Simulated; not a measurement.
# CH4O: atomisation energy in Python

How much energy holds CH4O together? The task is an atomisation energy, for CH4O. SMILES: CO.

All numbers are computed with the Python package of the program. Level of theory: CCSD(T)/pcseg-2.

**1. The system**

Bond lengths: C1–O2 1.416 Å, C1–H3 1.093 Å, C1–H4 1.093 Å, C1–H5 1.093 Å, O2–H6 0.972 Å. Angles: C1–O2–H6 107.1°, O2–C1–H3 109.5°, O2–C1–H4 109.0°, O2–C1–H5 109.5°, H3–C1–H4 109.4°, H3–C1–H5 110.1°, H4–C1–H5 109.4°.

Input file ch4o.xyz:

```xyz
6

C    -0.37110   -0.00220    0.00940
O     0.91290   -0.43940   -0.39640
H    -0.46760   -0.10820    1.09270
H    -1.12800   -0.61700   -0.48340
H    -0.50920    1.04270   -0.27900
H     1.56300    0.12420    0.05670
```

**2. The code**

tae_ch4o.py

```python
# -*- coding: utf-8 -*-
"""Energy to split CH4O into its atoms."""

from collections import Counter
import logging
import sys

import dft as az

logging.basicConfig(stream=sys.stdout, format="%(levelname)s %(message)s")
logger = logging.getLogger("ch4o")
logger.setLevel(logging.INFO)


def single_point(molecule, charge=0, unpaired=0):
    calc = molecule.calculation().basis(gaussian="pcseg-2").correlation("ccsd_t")
    if charge:
        calc = calc.charge(charge)
    if unpaired:
        calc = calc.spin("collinear", total=unpaired)
    report = calc.run(threads=1, backend="cpu").report
    if report["published_state_doubts"]:
        print("  doubts:", report["published_state_doubts"])
    return report["free_energy_ev"]

geometry = az.Crystal.molecule_from_extxyz("ch4o.xyz")

# Hund ground states
unpaired = {"C": 2, "O": 2, "H": 1}
counts = Counter(site.symbol for site in geometry.cartesian_sites)
atom_energy = {s: single_point(az.Crystal.molecule().atom(s, (0, 0, 0)), 0, unpaired[s]) for s in counts}
whole = single_point(geometry, 0, 0)
for s, e in atom_energy.items():
    logger.info(f"{s:2s} x{counts[s]}  {e:14.5f} eV")
logger.info(f"CH4O: {whole:.5f} eV")
split = sum(counts[s] * e for s, e in atom_energy.items()) - whole
logger.info(f"atomisation energy (no zero-point term): {23.060548 * split:.1f} kcal/mol, {split / sum(counts.values()):.3f} eV an atom")
```

**3. The calls as engine input**

The package turns the script's settings into the engine's input (first run):

```yaml
crystal:
  periodic: [false, false, false]
  atoms:
    - { symbol: C, position_ang: [0.0, 0.0, 0.0] }
basis:
  gaussian:
    orbitals: pcseg-2
magnetization:
  spin_polarized: true
  initial_magnetization: 2.0
correlation:
  method: ccsd_t
```

**4. Launch**

On the command line:

```
$ python tae_ch4o.py
```

The program printed:

```text
INFO C  x1     -1027.91089 eV
INFO O  x1     -2039.99952 eV
INFO H  x4       -13.60238 eV
INFO CH4O: -3144.10719 eV
INFO atomisation energy (no zero-point term): 502.4 kcal/mol, 3.631 eV an atom
```

Wall time 4.1 s (1 thread of Intel Xeon 6975P-C (Granite Rapids), shared host); peak memory 0.62 GiB.

**5. Inputs of later runs**

The engine's inputs for the other runs:

Run 2, against run 1:

```diff
@@ -4 +4 @@
-    - { symbol: C, position_ang: [0.0, 0.0, 0.0] }
+    - { symbol: O, position_ang: [0.0, 0.0, 0.0] }
```

Run 3, against run 1:

```diff
@@ -4 +4 @@
-    - { symbol: C, position_ang: [0.0, 0.0, 0.0] }
+    - { symbol: H, position_ang: [0.0, 0.0, 0.0] }
@@ -10 +10 @@
-  initial_magnetization: 2.0
+  initial_magnetization: 1.0
```

Run 4, against run 1:

```diff
@@ -4 +4,6 @@
-    - { symbol: C, position_ang: [0.0, 0.0, 0.0] }
+    - { symbol: C, position_ang: [-0.3711, -0.0022, 0.0094] }
+    - { symbol: O, position_ang: [0.9129, -0.4394, -0.3964] }
+    - { symbol: H, position_ang: [-0.4676, -0.1082, 1.0927] }
+    - { symbol: H, position_ang: [-1.128, -0.617, -0.4834] }
+    - { symbol: H, position_ang: [-0.5092, 1.0427, -0.279] }
+    - { symbol: H, position_ang: [1.563, 0.1242, 0.0567] }
@@ -8,3 +12,0 @@
-magnetization:
-  spin_polarized: true
-  initial_magnetization: 2.0
```

Lines on the test bed's own set-up are left out of the output.

A comment line of the script is reworded here; the code is as run.

**6. Run by run**

From the records of these 4 runs:

```csv
run,system,unpaired or total moment,energy (eV),<S²>,iterations in all,CPU time (s)
1,C,2,-1027.9109,2.01,70,0.16
2,O,2,-2039.9995,2.01,73,0.22
3,H,1,-13.6024,0.75,14,0.05
4,CH4O,not set,-3144.1072,0.00,17,3.4
```

Totals carry meaning only in balanced differences at one level of theory.

**7. Outcome**

| quantity | value |
| --- | --- |
| atomisation energy, no zero point | 502.4 kcal/mol |
| runs compared | 4 |

What this shows: Zero-point motion and spin-orbit terms of the atoms are left out, and both would lower it. 502.4 kcal/mol from the electronic energies, without the zero-point term. The geometry is a force-field or estimated start, not a minimum of this method, and the basis set is short of its limit. All parts are taken at fixed geometry, without zero-point energy.
